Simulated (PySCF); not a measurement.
# C3H5FOSi: core binding energies at several levels of theory, part 2 of 4

PySCF 2.14.0. Atoms count from 0. Earlier steps stand in the parts before.

## 4. Core-electron binding energies: PBE0, X2C

Job settings and geometry (Å):

```
{"job": {"kind": "xps", "xc": "PBE0"}, "charge": 0, "multiplicity": 1}
O     -2.616897     1.291045    -0.356755
Si    -2.001607    -0.251545    -0.325436
C     -0.178507    -0.223317    -0.099763
C      1.030065    -0.186173     0.053014
C      2.476071    -0.126378     0.219268
F      2.921516    -1.003514     1.170270
H     -2.428182     1.850168     0.402389
H     -2.336477    -0.848773    -1.641782
H     -2.567787    -1.063050     0.791550
H      2.969755    -0.360240    -0.740210
H      2.770236     0.897314     0.511584
```

Method: delta-SCF UKS PBE0, pcX-2 on the ionised atom, pcseg-1 elsewhere, spin-free X2C.

What it wrote:

```text
ground state, core basis on atom 0 (O), 144 functions
  cycle   1  E = -581.98950687  |g| = 8.48e-01
  cycle   2  E = -581.78353100  |g| = 1.35e+00
  cycle   3  E = -582.11565257  |g| = 1.41e-01
  cycle   4  E = -582.11884012  |g| = 8.78e-02
  cycle   5  E = -582.12050877  |g| = 3.29e-02
  cycle   6  E = -582.12076793  |g| = 5.80e-03
  cycle   7  E = -582.12077233  |g| = 1.77e-03
  cycle   8  E = -582.12077308  |g| = 4.43e-04
  E(ground) = -582.12070551 Eh
hole in O 1s of atom 0
  cycle   1  E = -561.53836942  |g| = 2.23e+00
  cycle   2  E = -561.24358163  |g| = 2.05e+00
  cycle   3  E = -562.29150310  |g| = 3.66e-01
  cycle   4  E = -562.28649207  |g| = 3.33e-01
  cycle   5  E = -562.34610931  |g| = 7.51e-02
  cycle   6  E = -562.34877013  |g| = 1.96e-02
  cycle   7  E = -562.34898663  |g| = 2.95e-03
  cycle   8  E = -562.34899129  |g| = 1.52e-03
  cycle   9  E = -562.34899337  |g| = 5.34e-04
  cycle  10  E = -562.34899371  |g| = 3.27e-04
  E(ion) = -562.34918060 Eh   <S^2> = 0.7578   hole on atom = 1.000   binding energy = 538.011 eV
ground state, core basis on atom 1 (Si), 155 functions
  cycle   1  E = -582.16310305  |g| = 2.14e-01
  cycle   2  E = -582.16261746  |g| = 7.60e-02
  cycle   3  E = -582.16194555  |g| = 9.09e-02
  cycle   4  E = -582.16354989  |g| = 1.99e-02
  cycle   5  E = -582.16363702  |g| = 5.47e-03
  cycle   6  E = -582.16364379  |g| = 3.05e-04
  E(ground) = -582.16353076 Eh
hole in Si 1s of atom 1
  cycle   1  E = -513.27394070  |g| = 4.38e+00
  cycle   2  E = -513.53632706  |g| = 1.95e+00
  cycle   3  E = -513.83438876  |g| = 9.75e-01
  cycle   4  E = -514.19563951  |g| = 5.32e-01
  cycle   5  E = -514.33107573  |g| = 1.34e-01
  cycle   6  E = -514.33958247  |g| = 3.61e-02
  cycle   7  E = -514.34010002  |g| = 1.18e-02
  cycle   8  E = -514.34015674  |g| = 3.63e-03
  cycle   9  E = -514.34016296  |g| = 5.85e-04
  cycle  10  E = -514.34016339  |g| = 2.06e-04
  E(ion) = -514.34005516 Eh   <S^2> = 0.7517   hole on atom = 1.000   binding energy = 1845.571 eV
hole in Si 2p of atom 1
  cycle   1  E = -577.88754238  |g| = 1.22e+00
  cycle   2  E = -577.79162064  |g| = 1.04e+00
  cycle   3  E = -578.06288418  |g| = 5.26e-01
  cycle   4  E = -578.19620168  |g| = 1.52e-01
  cycle   5  E = -578.20605738  |g| = 5.05e-02
  cycle   6  E = -578.20722554  |g| = 1.52e-02
  cycle   7  E = -578.20732705  |g| = 3.89e-03
  cycle   8  E = -578.20733407  |g| = 9.09e-04
  cycle   9  E = -578.20733437  |g| = 3.25e-04
  E(ion) = -578.20723678 Eh   <S^2> = 0.7520   hole on atom = 1.002   binding energy = 107.656 eV
  2p3/2 = 107.424 eV   2p1/2 = 108.041 eV
ground state, core basis on atom 2 (C), 144 functions
  cycle   1  E = -582.09426872  |g| = 6.28e-02
  cycle   2  E = -582.09394966  |g| = 4.48e-02
  cycle   3  E = -582.09395335  |g| = 4.45e-02
  cycle   4  E = -582.09442094  |g| = 8.37e-03
  cycle   5  E = -582.09443536  |g| = 1.07e-03
  cycle   6  E = -582.09443602  |g| = 1.59e-04
  E(ground) = -582.09388774 Eh
hole in C 1s of atom 2
  cycle   1  E = -570.86832127  |g| = 1.52e+00
  cycle   2  E = -570.02877021  |g| = 1.88e+00
  cycle   3  E = -571.26401569  |g| = 6.25e-01
  cycle   4  E = -571.39978982  |g| = 2.84e-01
  cycle   5  E = -571.43861229  |g| = 6.25e-02
  cycle   6  E = -571.44038590  |g| = 2.18e-02
  cycle   7  E = -571.44062417  |g| = 7.38e-03
  cycle   8  E = -571.44072837  |g| = 4.86e-03
  cycle   9  E = -571.44080345  |g| = 2.85e-03
  cycle  10  E = -571.44083033  |g| = 1.90e-03
  cycle  11  E = -571.44083306  |g| = 4.01e-04
  E(ion) = -571.44026259 Eh   <S^2> = 0.8003   hole on atom = 1.000   binding energy = 289.900 eV
ground state, core basis on atom 3 (C), 144 functions
  cycle   1  E = -582.09453176  |g| = 6.52e-02
  cycle   2  E = -582.09361549  |g| = 6.77e-02
  cycle   3  E = -582.09428824  |g| = 4.30e-02
  cycle   4  E = -582.09475282  |g| = 2.66e-03
  cycle   5  E = -582.09475694  |g| = 4.34e-04
  E(ground) = -582.09428746 Eh
hole in C 1s of atom 3
  cycle   1  E = -570.84853181  |g| = 1.52e+00
  cycle   2  E = -569.76763661  |g| = 2.00e+00
  cycle   3  E = -571.29094550  |g| = 5.27e-01
  cycle   4  E = -571.37698351  |g| = 3.07e-01
  cycle   5  E = -571.41652564  |g| = 5.93e-02
  cycle   6  E = -571.41868080  |g| = 2.22e-02
  cycle   7  E = -571.41894988  |g| = 8.82e-03
  cycle   8  E = -571.41909612  |g| = 4.97e-03
  cycle   9  E = -571.41918295  |g| = 3.58e-03
  cycle  10  E = -571.41921528  |g| = 1.73e-03
  cycle  11  E = -571.41921769  |g| = 3.98e-04
  E(ion) = -571.41872889 Eh   <S^2> = 0.8057   hole on atom = 1.000   binding energy = 290.497 eV
ground state, core basis on atom 4 (C), 144 functions
  cycle   1  E = -582.09428284  |g| = 6.17e-02
  cycle   2  E = -582.09421226  |g| = 3.12e-02
  cycle   3  E = -582.09424734  |g| = 2.72e-02
  cycle   4  E = -582.09438272  |g| = 9.58e-03
  cycle   5  E = -582.09440520  |g| = 1.04e-03
  cycle   6  E = -582.09440538  |g| = 1.15e-04
  E(ground) = -582.09388704 Eh
hole in C 1s of atom 4
  cycle   1  E = -570.76106805  |g| = 1.51e+00
  cycle   2  E = -567.73652727  |g| = 2.50e+00
  cycle   3  E = -570.82774691  |g| = 9.90e-01
  cycle   4  E = -571.23739618  |g| = 3.87e-01
  cycle   5  E = -571.28268242  |g| = 1.91e-01
  cycle   6  E = -571.29679538  |g| = 1.12e-01
  cycle   7  E = -571.30223594  |g| = 1.20e-02
  cycle   8  E = -571.30229250  |g| = 4.68e-03
  cycle   9  E = -571.30230421  |g| = 2.05e-03
  cycle  10  E = -571.30230803  |g| = 8.93e-04
  cycle  11  E = -571.30230913  |g| = 4.40e-04
  E(ion) = -571.30178238 Eh   <S^2> = 0.7642   hole on atom = 1.000   binding energy = 293.668 eV
ground state, core basis on atom 5 (F), 144 functions
  cycle   1  E = -582.14135248  |g| = 1.11e-01
  cycle   2  E = -582.14116154  |g| = 5.03e-02
  cycle   3  E = -582.14116053  |g| = 4.96e-02
  cycle   4  E = -582.14151740  |g| = 8.81e-03
  cycle   5  E = -582.14153674  |g| = 7.60e-04
  cycle   6  E = -582.14153606  |g| = 1.62e-04
  E(ground) = -582.14100105 Eh
hole in F 1s of atom 5
  cycle   1  E = -555.81315738  |g| = 2.59e+00
  cycle   2  E = -555.32591412  |g| = 2.27e+00
  cycle   3  E = -556.43626704  |g| = 7.26e-01
  cycle   4  E = -556.54247609  |g| = 5.74e-01
  cycle   5  E = -556.70582895  |g| = 1.47e-01
  cycle   6  E = -556.71568787  |g| = 4.45e-02
  cycle   7  E = -556.71642905  |g| = 1.43e-02
  cycle   8  E = -556.71650749  |g| = 2.85e-03
  cycle   9  E = -556.71651251  |g| = 1.06e-03
  cycle  10  E = -556.71651380  |g| = 3.92e-04
  E(ion) = -556.71592088 Eh   <S^2> = 0.7561   hole on atom = 1.000   binding energy = 691.852 eV
```

Run time: 51 s. Hardware: 1 thread of Arm Neoverse V1, shared host; peak memory 0.55 GiB.

Binding energies by hole, beside the orbital energy of the ground state; the difference holds orbital relaxation and, for a density functional, its self-interaction error:

| hole | stands for | environment | ΔSCF (eV; 2p as the shell's mean) | −ε (eV) | ⟨S²⟩ |
| --- | --- | --- | --- | --- | --- |
| O1s on O0 | O0 | oxygen bonded to Si, H | 538.01 | 523.3 | 0.758 |
| Si1s on Si1 | Si1 | silicon bonded to C, O, 2 H | 1845.57 | 1807.5 | 0.752 |
| Si2p on Si1 | Si1 | silicon bonded to C, O, 2 H | 107.63 | 100.3 | 0.752 |
| C1s on C2 | C2 | alkyne carbon | 289.90 | 278.5 | 0.800 |
| C1s on C3 | C3 | alkyne carbon | 290.50 | 279.0 | 0.806 |
| C1s on C4 | C4 | propargylic sp3 CH2 bonded to F | 293.67 | 281.4 | 0.764 |
| F1s on F5 | F5 | fluorine on an sp3 carbon | 691.85 | 674.6 | 0.756 |

With the spin-orbit splitting: Si1 2p3/2 107.42, 2p1/2 108.04 eV. The table gives each 2p level as the mean over the whole 2p shell (two parts 2p3/2, one part 2p1/2), which differs a little from the single hole in the log.

## 5. Core-electron binding energies: PBE, X2C

The job, as its differences from that of step 4:

```diff
@@ -1,2 +1,2 @@
-{"job": {"kind": "xps", "xc": "PBE0"}, "charge": 0, "multiplicity": 1}
+{"job": {"kind": "xps", "xc": "PBE"}, "charge": 0, "multiplicity": 1}
 O     -2.616897     1.291045    -0.356755
```

Method: delta-SCF UKS PBE, pcX-2 on the ionised atom, pcseg-1 elsewhere, spin-free X2C.

What it wrote:

```text
ground state, core basis on atom 0 (O), 144 functions
  cycle   1  E = -581.91632316  |g| = 9.75e-01
  cycle   2  E = -581.12304727  |g| = 2.17e+00
  cycle   3  E = -582.06225030  |g| = 3.22e-01
  cycle   4  E = -582.07913139  |g| = 2.16e-01
  cycle   5  E = -582.08617601  |g| = 1.44e-01
  cycle   6  E = -582.09123695  |g| = 2.20e-02
  cycle   7  E = -582.09134700  |g| = 7.61e-03
  cycle   8  E = -582.09136120  |g| = 2.17e-03
  cycle   9  E = -582.09136128  |g| = 6.31e-04
  cycle  10  E = -582.09135953  |g| = 1.54e-04
  E(ground) = -582.09122897 Eh
hole in O 1s of atom 0
  cycle   1  E = -561.51752335  |g| = 2.24e+00
  cycle   2  E = -558.48784233  |g| = 2.92e+00
  cycle   3  E = -561.67021898  |g| = 1.13e+00
  cycle   4  E = -561.94629999  |g| = 8.70e-01
  cycle   5  E = -562.21649173  |g| = 4.72e-01
  cycle   6  E = -562.31646855  |g| = 1.77e-01
  cycle   7  E = -562.32911681  |g| = 5.71e-02
  cycle   8  E = -562.33083079  |g| = 8.77e-03
  cycle   9  E = -562.33086139  |g| = 3.60e-03
  cycle  10  E = -562.33086870  |g| = 9.82e-04
  cycle  11  E = -562.33086923  |g| = 1.25e-04
  E(ion) = -562.33111281 Eh   <S^2> = 0.7564   hole on atom = 1.000   binding energy = 537.700 eV
ground state, core basis on atom 1 (Si), 155 functions
  cycle   1  E = -582.13430338  |g| = 2.72e-01
  cycle   2  E = -582.13276011  |g| = 1.07e-01
  cycle   3  E = -582.12564344  |g| = 1.99e-01
  cycle   4  E = -582.13415599  |g| = 5.66e-02
  cycle   5  E = -582.13487875  |g| = 1.54e-02
  cycle   6  E = -582.13492681  |g| = 1.37e-03
  cycle   7  E = -582.13492814  |g| = 3.50e-04
  E(ground) = -582.13476771 Eh
hole in Si 1s of atom 1
  cycle   1  E = -513.28123093  |g| = 4.42e+00
  cycle   2  E = -510.67047486  |g| = 3.11e+00
  cycle   3  E = -493.76837018  |g| = 5.05e+00
  cycle   4  E = -513.65110533  |g| = 1.26e+00
  cycle   5  E = -513.88892947  |g| = 1.06e+00
  cycle   6  E = -514.32190407  |g| = 2.84e-01
  cycle   7  E = -514.34267533  |g| = 1.78e-01
  cycle   8  E = -514.35487566  |g| = 7.91e-02
  cycle   9  E = -514.35739731  |g| = 2.54e-02
  cycle  10  E = -514.35772876  |g| = 7.70e-03
  cycle  11  E = -514.35776182  |g| = 2.06e-03
  cycle  12  E = -514.35776410  |g| = 6.57e-04
  cycle  13  E = -514.35776415  |g| = 1.54e-04
  E(ion) = -514.35762076 Eh   <S^2> = 0.7513   hole on atom = 1.000   binding energy = 1844.310 eV
hole in Si 2p of atom 1
  cycle   1  E = -577.87045223  |g| = 1.23e+00
  cycle   2  E = -576.20736073  |g| = 1.95e+00
  cycle   3  E = -577.68941558  |g| = 9.59e-01
  cycle   4  E = -578.08335378  |g| = 4.77e-01
  cycle   5  E = -578.16812247  |g| = 2.43e-01
  cycle   6  E = -578.18885518  |g| = 9.86e-02
  cycle   7  E = -578.19379720  |g| = 2.39e-02
  cycle   8  E = -578.19409793  |g| = 4.98e-03
  cycle   9  E = -578.19411137  |g| = 2.40e-03
  cycle  10  E = -578.19411460  |g| = 8.67e-04
  cycle  11  E = -578.19411467  |g| = 3.75e-04
  E(ion) = -578.19398569 Eh   <S^2> = 0.7514   hole on atom = 1.002   binding energy = 107.234 eV
  2p3/2 = 106.993 eV   2p1/2 = 107.618 eV
ground state, core basis on atom 2 (C), 144 functions
  cycle   1  E = -582.06489397  |g| = 7.99e-02
  cycle   2  E = -582.06304890  |g| = 9.27e-02
  cycle   3  E = -582.06330790  |g| = 8.66e-02
  cycle   4  E = -582.06507462  |g| = 2.59e-02
  cycle   5  E = -582.06522067  |g| = 3.96e-03
  cycle   6  E = -582.06522312  |g| = 5.74e-04
  cycle   7  E = -582.06522506  |g| = 2.28e-04
  E(ground) = -582.06452011 Eh
hole in C 1s of atom 2
  cycle   1  E = -570.85459090  |g| = 1.53e+00
  cycle   2  E = -568.04505831  |g| = 2.74e+00
  cycle   3  E = -571.13917729  |g| = 7.95e-01
  cycle   4  E = -571.15022393  |g| = 8.12e-01
  cycle   5  E = -571.38823480  |g| = 2.91e-01
  cycle   6  E = -571.42437296  |g| = 9.00e-02
  cycle   7  E = -571.42842611  |g| = 2.80e-02
  cycle   8  E = -571.42873749  |g| = 1.12e-02
  cycle   9  E = -571.42878900  |g| = 4.43e-03
  cycle  10  E = -571.42879980  |g| = 1.59e-03
  cycle  11  E = -571.42880379  |g| = 5.48e-04
  cycle  12  E = -571.42880465  |g| = 1.04e-04
  E(ion) = -571.42809349 Eh   <S^2> = 0.7801   hole on atom = 1.000   binding energy = 289.432 eV
ground state, core basis on atom 3 (C), 144 functions
  cycle   1  E = -582.06495833  |g| = 8.15e-02
  cycle   2  E = -582.06121705  |g| = 1.26e-01
  cycle   3  E = -582.06380224  |g| = 7.59e-02
  cycle   4  E = -582.06528596  |g| = 1.01e-02
  cycle   5  E = -582.06530788  |g| = 1.39e-03
  cycle   6  E = -582.06530841  |g| = 4.46e-04
  E(ground) = -582.06471108 Eh
hole in C 1s of atom 3
  cycle   1  E = -570.83602090  |g| = 1.53e+00
  cycle   2  E = -565.69855743  |g| = 3.20e+00
  cycle   3  E = -570.75505522  |g| = 1.18e+00
  cycle   4  E = -571.08238696  |g| = 8.45e-01
  cycle   5  E = -571.29714271  |g| = 4.83e-01
  cycle   6  E = -571.39893086  |g| = 1.19e-01
  cycle   7  E = -571.40790691  |g| = 3.43e-02
  cycle   8  E = -571.40840164  |g| = 1.38e-02
  cycle   9  E = -571.40848311  |g| = 6.06e-03
  cycle  10  E = -571.40849946  |g| = 1.67e-03
  cycle  11  E = -571.40850180  |g| = 8.21e-04
  cycle  12  E = -571.40850312  |g| = 3.87e-04
  E(ion) = -571.40789965 Eh   <S^2> = 0.7816   hole on atom = 1.000   binding energy = 289.987 eV
ground state, core basis on atom 4 (C), 144 functions
  cycle   1  E = -582.06515789  |g| = 7.73e-02
  cycle   2  E = -582.06470817  |g| = 5.81e-02
  cycle   3  E = -582.06474182  |g| = 5.31e-02
  cycle   4  E = -582.06512030  |g| = 2.85e-02
  cycle   5  E = -582.06532741  |g| = 2.71e-03
  cycle   6  E = -582.06533007  |g| = 3.56e-04
  E(ground) = -582.06466953 Eh
hole in C 1s of atom 4
  cycle   1  E = -570.74976964  |g| = 1.52e+00
  cycle   2  E = -563.80422062  |g| = 3.75e+00
  cycle   3  E = -570.47652269  |g| = 1.27e+00
  cycle   4  E = -571.04495716  |g| = 7.32e-01
  cycle   5  E = -571.18850533  |g| = 4.86e-01
  cycle   6  E = -571.28056654  |g| = 1.57e-01
  cycle   7  E = -571.29428025  |g| = 2.34e-02
  cycle   8  E = -571.29444353  |g| = 1.51e-02
  cycle   9  E = -571.29454408  |g| = 4.05e-03
  cycle  10  E = -571.29455114  |g| = 8.43e-04
  cycle  11  E = -571.29455188  |g| = 4.13e-04
  E(ion) = -571.29389194 Eh   <S^2> = 0.7614   hole on atom = 1.000   binding energy = 293.088 eV
ground state, core basis on atom 5 (F), 144 functions
  cycle   1  E = -582.11209808  |g| = 1.39e-01
  cycle   2  E = -582.11132349  |g| = 8.37e-02
  cycle   3  E = -582.11105049  |g| = 9.33e-02
  cycle   4  E = -582.11225748  |g| = 2.03e-02
  cycle   5  E = -582.11236450  |g| = 1.46e-03
  cycle   6  E = -582.11236466  |g| = 5.44e-04
  cycle   7  E = -582.11236367  |g| = 1.49e-04
  E(ground) = -582.11168294 Eh
hole in F 1s of atom 5
  cycle   1  E = -555.79125207  |g| = 2.61e+00
  cycle   2  E = -553.42515895  |g| = 2.87e+00
  cycle   3  E = -555.05245160  |g| = 1.67e+00
  cycle   4  E = -556.46921410  |g| = 7.07e-01
  cycle   5  E = -556.47874524  |g| = 6.52e-01
  cycle   6  E = -556.67347735  |g| = 2.26e-01
  cycle   7  E = -556.69616412  |g| = 7.38e-02
  cycle   8  E = -556.69884678  |g| = 9.26e-03
  cycle   9  E = -556.69888089  |g| = 2.27e-03
  cycle  10  E = -556.69888205  |g| = 6.54e-04
  cycle  11  E = -556.69888376  |g| = 1.51e-04
  E(ion) = -556.69813035 Eh   <S^2> = 0.7551   hole on atom = 1.000   binding energy = 691.538 eV
```

Wall time 25 s (1 thread of Arm Neoverse V1, shared host); peak memory 0.54 GiB.

The holes in one table. −ε is the ground-state orbital energy:

| hole | stands for | environment | ΔSCF (eV; 2p as the shell's mean) | −ε (eV) | ⟨S²⟩ |
| --- | --- | --- | --- | --- | --- |
| O1s on O0 | O0 | oxygen bonded to Si, H | 537.70 | 510.8 | 0.756 |
| Si1s on Si1 | Si1 | silicon bonded to C, O, 2 H | 1844.31 | 1784.3 | 0.751 |
| Si2p on Si1 | Si1 | silicon bonded to C, O, 2 H | 107.20 | 94.8 | 0.751 |
| C1s on C2 | C2 | alkyne carbon | 289.43 | 269.2 | 0.780 |
| C1s on C3 | C3 | alkyne carbon | 289.99 | 269.7 | 0.782 |
| C1s on C4 | C4 | propargylic sp3 CH2 bonded to F | 293.09 | 272.0 | 0.761 |
| F1s on F5 | F5 | fluorine on an sp3 carbon | 691.54 | 660.6 | 0.755 |

With the spin-orbit splitting: Si1 2p3/2 106.99, 2p1/2 107.62 eV. The table gives each 2p level as the mean over the whole 2p shell (two parts 2p3/2, one part 2p1/2), which differs a little from the single hole in the log.

(Part 2 of 4 ends here.)
